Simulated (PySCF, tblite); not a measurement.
# C4H8O3: Lewis adducts, NMR shifts, part 3 of 3

tblite 0.8.0 and PySCF 2.14.0. Atoms count from 0.

## 19. Single point (C4H8FO3−): wB97X-D3(BJ)/ma-def2-SVP in methanol

Geometry: PBE0-D3(BJ)/ma-def2-SVP.

Job settings and geometry (Å):

```
{"job": {"kind": "sp", "xc": "wB97X", "basis": "ma-def2-SVP", "d3": "d3bj", "grid": 2, "solvent": "methanol"}, "charge": -1, "multiplicity": 1}
C      2.283977    -0.525689    -0.472080
O      0.974832    -0.680781    -0.020085
C      0.401773     0.512271     0.492597
O      0.628514     1.586710    -0.137534
C     -1.112131     0.246141     0.750222
C     -1.752882    -0.580251    -0.355559
O     -1.713520     1.515413     0.824638
H      2.362638     0.309747    -1.189875
H      2.984169    -0.326804     0.361717
H      2.576734    -1.467278    -0.965199
H     -1.228222    -0.270295     1.719424
H     -2.844055    -0.620337    -0.202641
H     -1.555839    -0.111020    -1.332829
H     -1.348706    -1.603189    -0.376460
H     -1.004192     2.065988     0.410688
F      0.999224     0.569112     1.877786
```

Standard output:

```text
final grid: 133040 points
cycle   1  E = -482.6978990656  dE = -2.965e-03  |g| = 2.854e-02  |ddm| = 7.118e-01
cycle   2  E = -482.6981789345  dE = -2.799e-04  |g| = 1.881e-02  |ddm| = 1.686e-01
cycle   3  E = -482.6982573121  dE = -7.838e-05  |g| = 6.181e-03  |ddm| = 4.143e-02
cycle   4  E = -482.6982723380  dE = -1.503e-05  |g| = 3.139e-03  |ddm| = 3.153e-02
cycle   5  E = -482.6982750109  dE = -2.673e-06  |g| = 5.328e-04  |ddm| = 1.039e-02
cycle   6  E = -482.6982750912  dE = -8.033e-08  |g| = 2.410e-04  |ddm| = 1.724e-03
cycle   7  E = -482.6982751066  dE = -1.540e-08  |g| = 5.742e-05  |ddm| = 7.911e-04
cycle   8  E = -482.6982751081  dE = -1.460e-09  |g| = 1.779e-05  |ddm| = 3.913e-04
converged SCF energy = -482.6982751081
```

Run time: 12 s. Hardware: 1 thread of Arm Neoverse V1, shared host; peak memory 1.1 GiB.

## 20. Single point (F−): wB97X-D3(BJ)/ma-def2-SVP in methanol

Geometry: atom.

Job settings and geometry (Å):

```
{"job": {"kind": "sp", "xc": "wB97X", "basis": "ma-def2-SVP", "d3": "d3bj", "grid": 2, "solvent": "methanol"}, "charge": -1, "multiplicity": 1}
F      0.000000     0.000000     0.000000
```

Standard output:

```text
final grid: 11608 points
cycle   1  E = -99.9236787121  dE = -2.196e-04  |g| = 1.970e-02  |ddm| = 4.748e-02
cycle   2  E = -99.9236592368  dE =  1.948e-05  |g| = 2.148e-02  |ddm| = 1.793e-02
cycle   3  E = -99.9237324631  dE = -7.323e-05  |g| = 1.680e-03  |ddm| = 1.097e-02
cycle   4  E = -99.9237328618  dE = -3.986e-07  |g| = 1.934e-05  |ddm| = 8.747e-04
cycle   5  E = -99.9237328619  dE = -1.640e-10  |g| = 1.418e-07  |ddm| = 3.295e-05
converged SCF energy = -99.9237328619
```

It took 0.09 s on 1 thread of Arm Neoverse V1, shared host.

## 21. Lewis adducts: wB97X-D3(BJ)/ma-def2-SVP

This step combines the energies above: geometries from PBE0-D3(BJ)/ma-def2-SVP, zero-point and thermal terms from PBE0-D3(BJ)/ma-def2-SVP.

Job settings and geometry (Å):

```
{"job": {"kind": "la", "atoms": [2], "partners": ["H-", "F-"], "geom": {"xc": "PBE0", "basis": "ma-def2-SVP", "d3": "d3bj", "grid": 1}, "hess": 1, "level": {"xc": "wB97X", "basis": "ma-def2-SVP", "d3": "d3bj", "solvents": ["methanol"]}}, "charge": 0, "multiplicity": 1}
C      2.390769    -0.487132    -0.436134
O      1.041387    -0.631410    -0.013104
C      0.356143     0.484601     0.189932
O      0.806740     1.595434     0.038016
C     -1.066779     0.234682     0.654431
C     -1.850578    -0.620344    -0.330724
O     -1.699083     1.459349     0.872156
H      2.437649     0.019083    -1.410924
H      2.965016     0.097968     0.296231
H      2.794473    -1.502459    -0.514974
H     -0.980059    -0.316632     1.612838
H     -2.878444    -0.740385     0.038628
H     -1.895474    -0.132515    -1.315849
H     -1.394011    -1.613865    -0.440521
H     -1.047575     2.151704     0.682691
```

Output (the driver's rows laid out field by field):

```text
Lewis adducts, wB97X-D3(BJ)/ma-def2-SVP // PBE0-D3(BJ)/ma-def2-SVP

row 1
  formula                 C4H9O3
  charge                  -1
  multiplicity            1
  smiles                  CO[C@H]([O-])[C@H](C)O
  kept                    yes
  pieces                  1
  point_group             C1
  partner                 H-
  start_atom              2
  bound_to                2 C 1.132
  nearest                 2 C 1.132
  parent_bonds_kept       yes
  electronic              201.65
  enthalpy                187.5
  free_energy             153.82
  solution                methanol 83.68
  partner_charge          0.015

row 2
  formula                 C4H8FO3
  charge                  -1
  multiplicity            1
  smiles                  CO[C@]([O-])(F)[C@H](C)O
  kept                    yes
  pieces                  1
  point_group             C1
  partner                 F-
  start_atom              2
  bound_to                2 C 1.51
  nearest                 2 C 1.51
  parent_bonds_kept       yes
  electronic              113.76
  enthalpy                115.88
  free_energy             76.52
  solution                methanol -32.32
  partner_charge          -0.488
```

It took 43 min on 1 thread of Arm Neoverse V1, shared host.

Some single points behind these values are not shown above.

Energy given off on binding (kJ/mol, gas phase, 298 K for the thermal columns):

| partner | nearest atom | electronic | enthalpy | free energy |
| --- | --- | --- | --- | --- |
| H- | C2, 1.13 Å | 201.7 | 187.5 | 153.8 |
| F- | C2, 1.51 Å | 113.8 | 115.9 | 76.5 |

Enthalpies in a continuum (kJ/mol, same sign): methanol: H- 83.7, F- -32.3.

## 22. NMR shifts: GIAO PBE0/pcSseg-1

The job, as its differences from that of step 21:

```diff
@@ -1,2 +1,2 @@
-{"job": {"kind": "la", "atoms": [2], "partners": ["H-", "F-"], "geom": {"xc": "PBE0", "basis": "ma-def2-SVP", "d3": "d3bj", "grid": 1}, "hess": 1, "level": {"xc": "wB97X", "basis": "ma-def2-SVP", "d3": "d3bj", "solvents": ["methanol"]}}, "charge": 0, "multiplicity": 1}
+{"job": {"kind": "nmr", "xc": "PBE0", "basis": "pcSseg-1", "pop": false}, "charge": 0, "multiplicity": 1}
 C      2.390769    -0.487132    -0.436134
```

Method: GIAO PBE0/pcSseg-1 NMR shielding, non-relativistic, gas phase.

Standard output:

```text
coarse grid: 12568 points
cycle   1  E = -382.1957287297  dE =  1.061e+00  |g| = 1.020e+00  |ddm| = 3.279e+00
cycle   2  E = -381.8334217108  dE =  3.623e-01  |g| = 1.749e+00  |ddm| = 1.791e+00
cycle   3  E = -382.3683617974  dE = -5.349e-01  |g| = 2.820e-01  |ddm| = 1.292e+00
cycle   4  E = -382.3822116054  dE = -1.385e-02  |g| = 9.322e-02  |ddm| = 2.296e-01
cycle   5  E = -382.3835845390  dE = -1.373e-03  |g| = 2.207e-02  |ddm| = 5.603e-02
cycle   6  E = -382.3836865572  dE = -1.020e-04  |g| = 5.578e-03  |ddm| = 1.901e-02
cycle   7  E = -382.3836928133  dE = -6.256e-06  |g| = 1.341e-03  |ddm| = 4.700e-03
final grid: 121432 points
cycle   8  E = -382.4562487600  dE = -1.961e-05  |g| = 1.497e-02  |ddm| = 2.422e-02
cycle   9  E = -382.4561934024  dE =  5.536e-05  |g| = 2.314e-02  |ddm| = 2.254e-02
cycle  10  E = -382.4562880598  dE = -9.466e-05  |g| = 2.616e-03  |ddm| = 1.420e-02
cycle  11  E = -382.4562892938  dE = -1.234e-06  |g| = 4.095e-04  |ddm| = 1.610e-03
cycle  12  E = -382.4562893192  dE = -2.534e-08  |g| = 1.642e-04  |ddm| = 3.308e-04
cycle  13  E = -382.4562893249  dE = -5.740e-09  |g| = 1.985e-05  |ddm| = 1.308e-04
cycle  14  E = -382.4562893250  dE = -6.935e-11  |g| = 8.679e-06  |ddm| = 2.280e-05
converged SCF energy = -382.4562893250

GIAO shielding tensors (ppm)
atom      isotropic    diamagn.    paramagn.     s11        s22        s33       span
  0 C      131.181     243.611    -112.429    101.493    114.621    177.430     75.937
  1 O      158.998     402.118    -243.120    -22.581    240.614    258.961    281.541
  2 C        0.044     254.429    -254.385    -96.722     28.308     68.545    165.268
  3 O      -76.410     402.777    -479.187   -361.959   -217.346    350.074    712.033
  4 C      117.476     245.930    -128.454     90.055    111.820    150.552     60.497
  5 C      162.345     247.846     -85.500    141.675    161.782    183.579     41.904
  6 O      299.000     388.568     -89.569    254.065    290.615    352.319     98.255
  7 H       27.532      28.847      -1.316     23.773     25.353     33.469      9.695
  8 H       27.433      28.267      -0.834     23.708     25.212     33.380      9.672
  9 H       27.604      28.047      -0.443     23.727     26.081     33.004      9.277
 10 H       27.209      30.141      -2.932     23.079     27.073     31.474      8.395
 11 H       29.655      28.057       1.598     25.800     27.549     35.617      9.817
 12 H       30.259      29.819       0.440     27.140     28.407     35.229      8.088
 13 H       29.975      30.314      -0.339     25.346     29.053     35.526     10.179
 14 H       28.606      33.156      -4.550     18.343     26.744     40.730     22.387
```

It took 15 s on 1 thread of Arm Neoverse V1, shared host; peak memory 0.96 GiB.

No reference compound was run at this level, so shieldings alone are listed. Atoms listed in one row are averaged.

```
        atoms                                         environment  σ (ppm)
           C2                               ester carbonyl carbon      0.0
           C4                 sp3 CH bonded to O, α to a carbonyl    117.5
           C0                           methyl carbon bonded to O    131.2
           C5                                       methyl carbon    162.3
          H10  hydrogen on an sp3 CH bonded to O, α to a carbonyl    27.21
   H7, H8, H9             hydrogen on a methyl carbon bonded to O    27.52
          H14                       hydrogen on an alcohol oxygen    28.61
H11, H12, H13                         hydrogen on a methyl carbon    29.96
           O3                               ester carbonyl oxygen    -76.4
           O1                                 ester alkoxy oxygen    159.0
           O6                                      alcohol oxygen    299.0
```

## 23. NMR shifts (C₄H₉O₃−): GIAO PBE0/pcSseg-1

Job settings and geometry (Å):

```
{"job": {"kind": "nmr", "xc": "PBE0", "basis": "pcSseg-1", "pop": false}, "charge": -1, "multiplicity": 1}
C      2.560702    -0.279585    -0.186414
O      1.302585    -0.562941     0.315209
C      0.267024     0.312116    -0.275098
O      0.537383     1.590767    -0.212221
C     -1.040644    -0.019680     0.538565
C     -2.201162    -0.368908    -0.381590
O     -1.319339     1.120564     1.294309
H      2.642570    -0.516900    -1.273203
H      2.815749     0.789754    -0.063465
H      3.300345    -0.897159     0.352564
H     -0.826708    -0.880429     1.202125
H     -3.129206    -0.517552     0.194938
H     -2.371633     0.449945    -1.100387
H     -1.989730    -1.291452    -0.949730
H     -0.604328     1.724702     0.895217
H      0.165590    -0.088742    -1.328991
```

With the program's defaults for keys left out, this is: GIAO PBE0/pcSseg-1 NMR shielding, non-relativistic, gas phase.

Standard output:

```text
coarse grid: 13184 points
cycle   1  E = -382.7376430075  dE =  8.372e-01  |g| = 1.128e+00  |ddm| = 3.342e+00
cycle   2  E = -382.3106842312  dE =  4.270e-01  |g| = 1.860e+00  |ddm| = 3.958e+00
cycle   3  E = -382.9711502293  dE = -6.605e-01  |g| = 2.470e-01  |ddm| = 3.125e+00
cycle   4  E = -382.9813359066  dE = -1.019e-02  |g| = 1.134e-01  |ddm| = 3.332e-01
cycle   5  E = -382.9834285892  dE = -2.093e-03  |g| = 3.049e-02  |ddm| = 1.050e-01
cycle   6  E = -382.9836049535  dE = -1.764e-04  |g| = 7.514e-03  |ddm| = 2.786e-02
cycle   7  E = -382.9836170883  dE = -1.213e-05  |g| = 1.092e-03  |ddm| = 7.644e-03
cycle   8  E = -382.9836173094  dE = -2.211e-07  |g| = 5.709e-04  |ddm| = 1.823e-03
final grid: 126808 points
cycle   9  E = -383.0567511484  dE = -3.145e-05  |g| = 1.365e-02  |ddm| = 2.895e-02
cycle  10  E = -383.0567122357  dE =  3.891e-05  |g| = 2.009e-02  |ddm| = 2.483e-02
cycle  11  E = -383.0567845383  dE = -7.230e-05  |g| = 1.095e-03  |ddm| = 1.573e-02
cycle  12  E = -383.0567847819  dE = -2.436e-07  |g| = 2.661e-04  |ddm| = 1.284e-03
cycle  13  E = -383.0567847913  dE = -9.363e-09  |g| = 1.588e-04  |ddm| = 3.535e-04
cycle  14  E = -383.0567847957  dE = -4.479e-09  |g| = 2.834e-05  |ddm| = 1.679e-04
cycle  15  E = -383.0567847959  dE = -1.728e-10  |g| = 5.350e-06  |ddm| = 3.471e-05
converged SCF energy = -383.0567847959

GIAO shielding tensors (ppm)
atom      isotropic    diamagn.    paramagn.     s11        s22        s33       span
  0 C      133.754     240.709    -106.955    101.914    121.939    177.410     75.497
  1 O      239.372     401.672    -162.300    157.511    212.290    348.314    190.802
  2 C       71.304     239.624    -168.320     41.086     81.758     91.067     49.980
  3 O      222.149     399.157    -177.008     97.672    242.170    326.605    228.933
  4 C      115.344     244.618    -129.274     95.786    111.237    139.010     43.224
  5 C      158.355     248.630     -90.275    139.911    152.715    182.439     42.528
  6 O      289.307     394.585    -105.278    246.981    292.770    328.171     81.189
  7 H       28.983      29.017      -0.034     24.770     26.412     35.767     10.997
  8 H       27.121      28.914      -1.793     22.246     26.491     32.625     10.379
  9 H       28.679      28.590       0.089     24.591     26.805     34.640     10.049
 10 H       28.628      32.240      -3.612     25.707     27.224     32.952      7.246
 11 H       30.493      29.339       1.154     26.883     28.476     36.121      9.239
 12 H       30.970      30.360       0.610     27.465     29.446     35.998      8.533
 13 H       30.792      30.835      -0.043     26.948     28.943     36.486      9.538
 14 H       23.862      31.497      -7.635     11.848     18.991     40.746     28.898
 15 H       26.493      31.618      -5.125     22.737     25.850     30.891      8.154
```

Run time: 17 s. Hardware: 1 thread of Arm Neoverse V1, shared host; peak memory 0.99 GiB.

No reference compound was run at this level, so shieldings alone are listed. Atoms listed in one row are averaged.

| atoms | environment | σ (ppm) |
| --- | --- | --- |
| C2 | carbon bonded to C, 2 O, H | 71.3 |
| C4 | carbon bonded to 2 C, O, H | 115.3 |
| C0 | carbon bonded to O, 3 H | 133.8 |
| C5 | carbon bonded to C, 3 H | 158.4 |
| H14 | hydrogen on an oxygen bonded to C | 23.86 |
| H15 | hydrogen on a carbon bonded to C, 2 O | 26.49 |
| H7, H8, H9 | hydrogen on a carbon bonded to O | 28.26 |
| H10 | hydrogen on a carbon bonded to 2 C, O | 28.63 |
| H11, H12, H13 | hydrogen on a carbon bonded to C | 30.75 |
| O3 | oxygen bonded to C | 222.1 |
| O1 | oxygen bonded to 2 C | 239.4 |
| O6 | oxygen bonded to C, H | 289.3 |

## 24. NMR shifts (C₄H₈FO₃−): GIAO PBE0/pcSseg-1

Job settings and geometry (Å):

```
{"job": {"kind": "nmr", "xc": "PBE0", "basis": "pcSseg-1", "pop": false}, "charge": -1, "multiplicity": 1}
C      2.283977    -0.525689    -0.472080
O      0.974832    -0.680781    -0.020085
C      0.401773     0.512271     0.492597
O      0.628514     1.586710    -0.137534
C     -1.112131     0.246141     0.750222
C     -1.752882    -0.580251    -0.355559
O     -1.713520     1.515413     0.824638
H      2.362638     0.309747    -1.189875
H      2.984169    -0.326804     0.361717
H      2.576734    -1.467278    -0.965199
H     -1.228222    -0.270295     1.719424
H     -2.844055    -0.620337    -0.202641
H     -1.555839    -0.111020    -1.332829
H     -1.348706    -1.603189    -0.376460
H     -1.004192     2.065988     0.410688
F      0.999224     0.569112     1.877786
```

With the program's defaults for keys left out, this is: GIAO PBE0/pcSseg-1 NMR shielding, non-relativistic, gas phase.

Standard output:

```text
coarse grid: 13648 points
cycle   1  E = -481.8895986761  dE =  9.909e-01  |g| = 1.213e+00  |ddm| = 3.356e+00
cycle   2  E = -481.5795226832  dE =  3.101e-01  |g| = 1.823e+00  |ddm| = 2.552e+00
cycle   3  E = -482.1439452618  dE = -5.644e-01  |g| = 2.205e-01  |ddm| = 1.711e+00
cycle   4  E = -482.1524210461  dE = -8.476e-03  |g| = 7.974e-02  |ddm| = 2.373e-01
cycle   5  E = -482.1533508682  dE = -9.298e-04  |g| = 2.439e-02  |ddm| = 6.189e-02
cycle   6  E = -482.1534684029  dE = -1.175e-04  |g| = 4.861e-03  |ddm| = 2.271e-02
cycle   7  E = -482.1534729909  dE = -4.588e-06  |g| = 1.320e-03  |ddm| = 4.711e-03
final grid: 133040 points
cycle   8  E = -482.2388831259  dE = -3.999e-05  |g| = 1.357e-02  |ddm| = 2.894e-02
cycle   9  E = -482.2388469165  dE =  3.621e-05  |g| = 1.970e-02  |ddm| = 2.236e-02
cycle  10  E = -482.2389163814  dE = -6.946e-05  |g| = 1.362e-03  |ddm| = 1.354e-02
cycle  11  E = -482.2389167117  dE = -3.304e-07  |g| = 3.464e-04  |ddm| = 1.161e-03
cycle  12  E = -482.2389167274  dE = -1.569e-08  |g| = 1.619e-04  |ddm| = 3.532e-04
cycle  13  E = -482.2389167324  dE = -4.919e-09  |g| = 1.987e-05  |ddm| = 1.268e-04
cycle  14  E = -482.2389167324  dE = -7.492e-11  |g| = 8.192e-06  |ddm| = 2.421e-05
converged SCF energy = -482.2389167324

GIAO shielding tensors (ppm)
atom      isotropic    diamagn.    paramagn.     s11        s22        s33       span
  0 C      138.058     241.343    -103.285    111.931    120.961    181.281     69.350
  1 O      240.201     401.767    -161.565    137.444    254.098    329.062    191.617
  2 C       48.729     240.694    -191.965      5.026     51.020     90.141     85.115
  3 O      200.141     401.657    -201.516    115.967    153.527    330.928    214.961
  4 C      113.076     245.755    -132.679     93.669    111.747    133.812     40.143
  5 C      160.440     248.397     -87.958    142.986    157.094    181.240     38.254
  6 O      282.976     393.814    -110.837    239.600    279.147    330.183     90.583
  7 H       27.149      29.245      -2.096     22.458     26.235     32.753     10.294
  8 H       28.177      28.426      -0.249     23.158     26.279     35.093     11.935
  9 H       28.848      29.156      -0.309     24.709     26.924     34.909     10.200
 10 H       27.972      31.423      -3.452     25.794     26.630     31.492      5.698
 11 H       30.934      29.547       1.387     27.220     28.805     36.777      9.557
 12 H       30.838      31.016      -0.178     27.654     30.162     34.698      7.044
 13 H       30.362      31.236      -0.873     25.230     30.120     35.737     10.507
 14 H       26.461      32.820      -6.359     15.426     24.266     39.691     24.266
 15 F      234.399     481.506    -247.107     85.206    190.310    427.680    342.474
```

It took 20 s on 1 thread of Arm Neoverse V1, shared host; peak memory 1 GiB.

No reference compound was run at this level, so shieldings alone are listed. Atoms listed in one row are averaged.

| atoms | environment | σ (ppm) |
| --- | --- | --- |
| C2 | carbon bonded to C, F, 2 O | 48.7 |
| C4 | carbon bonded to 2 C, O, H | 113.1 |
| C0 | carbon bonded to O, 3 H | 138.1 |
| C5 | carbon bonded to C, 3 H | 160.4 |
| H14 | hydrogen on an oxygen bonded to C | 26.46 |
| H10 | hydrogen on a carbon bonded to 2 C, O | 27.97 |
| H7, H8, H9 | hydrogen on a carbon bonded to O | 28.06 |
| H11, H12, H13 | hydrogen on a carbon bonded to C | 30.71 |
| O3 | oxygen bonded to C | 200.1 |
| O1 | oxygen bonded to 2 C | 240.2 |
| O6 | oxygen bonded to C, H | 283.0 |
| F15 | fluorine bonded to C | 234.4 |

## 25. Spectra of the species

Job settings and geometry (Å):

```
{"job": {"kind": "la", "atoms": [2], "partners": ["H-", "F-"], "geom": {"xc": "PBE0", "basis": "ma-def2-SVP", "d3": "d3bj", "grid": 1}, "hess": 1, "level": {"xc": "wB97X", "basis": "ma-def2-SVP", "d3": "d3bj", "solvents": ["methanol"]}, "spectra": true}, "charge": 0, "multiplicity": 1}
C      2.390769    -0.487132    -0.436134
O      1.041387    -0.631410    -0.013104
C      0.356143     0.484601     0.189932
O      0.806740     1.595434     0.038016
C     -1.066779     0.234682     0.654431
C     -1.850578    -0.620344    -0.330724
O     -1.699083     1.459349     0.872156
H      2.437649     0.019083    -1.410924
H      2.965016     0.097968     0.296231
H      2.794473    -1.502459    -0.514974
H     -0.980059    -0.316632     1.612838
H     -2.878444    -0.740385     0.038628
H     -1.895474    -0.132515    -1.315849
H     -1.394011    -1.613865    -0.440521
H     -1.047575     2.151704     0.682691
```

Standard output:

```text
nmr COC(=O)[C@H](C)O +0: GIAO PBE0/pcSseg-1 NMR shielding, non-relativistic, gas phase
nmr CO[C@H]([O-])[C@H](C)O -1: GIAO PBE0/pcSseg-1 NMR shielding, non-relativistic, gas phase
nmr CO[C@]([O-])(F)[C@H](C)O -1: GIAO PBE0/pcSseg-1 NMR shielding, non-relativistic, gas phase
```

It took 52 s on 1 thread of Arm Neoverse V1, shared host; peak memory 1 GiB.

This step only lists the spectra that were run on the species above.

## 26. Results

This closing draws on all 3 parts.

```
                                                              quantity                                                                                     value
                             strongest single infrared mode (GFN2-xTB)                                                                     1766 cm⁻¹, 415 km/mol
                                          zero-point energy (GFN2-xTB)                                                                             74.4 kcal/mol
                                                           point group                                                                                        C1
                                  rotational constants (main isotopes)                                                                      4.87, 1.90, 1.47 GHz
                 binding enthalpy (−ΔH), H- (wB97X-D3(BJ)/ma-def2-SVP)                                                                              187.5 kJ/mol
                 binding enthalpy (−ΔH), F- (wB97X-D3(BJ)/ma-def2-SVP)                                                                              115.9 kJ/mol
shieldings of C, H (PBE0/pcSseg-1, a mean where the table joins atoms)  C2 0.0, C4 117.5, C0 131.2, C5 162.3, H10 27.2, H7 27.5, H14 28.6, H11 30.0 ppm and more
```

In words: No mode is imaginary among the 39: a minimum at this level. The strongest single mode, at 1766 cm⁻¹, moves mainly C2 and O3. Unscaled tight-binding wavenumbers are off by several per cent, some by more. Its intensities can rank the bands wrongly. Over 4 steps the energy fell by 0.039 eV; of the close pairs, C4–C5 changed most, 1.537 to 1.522 Å (PBE0/ma-def2-SVP). At wB97X-D3(BJ)/ma-def2-SVP the binding enthalpy (−ΔH) runs from 115.9 kJ/mol (F-) to 187.5 kJ/mol (H-). At PBE0/pcSseg-1: The widest tensor belongs to O3: span 712 ppm, with a paramagnetic part of -479 ppm.
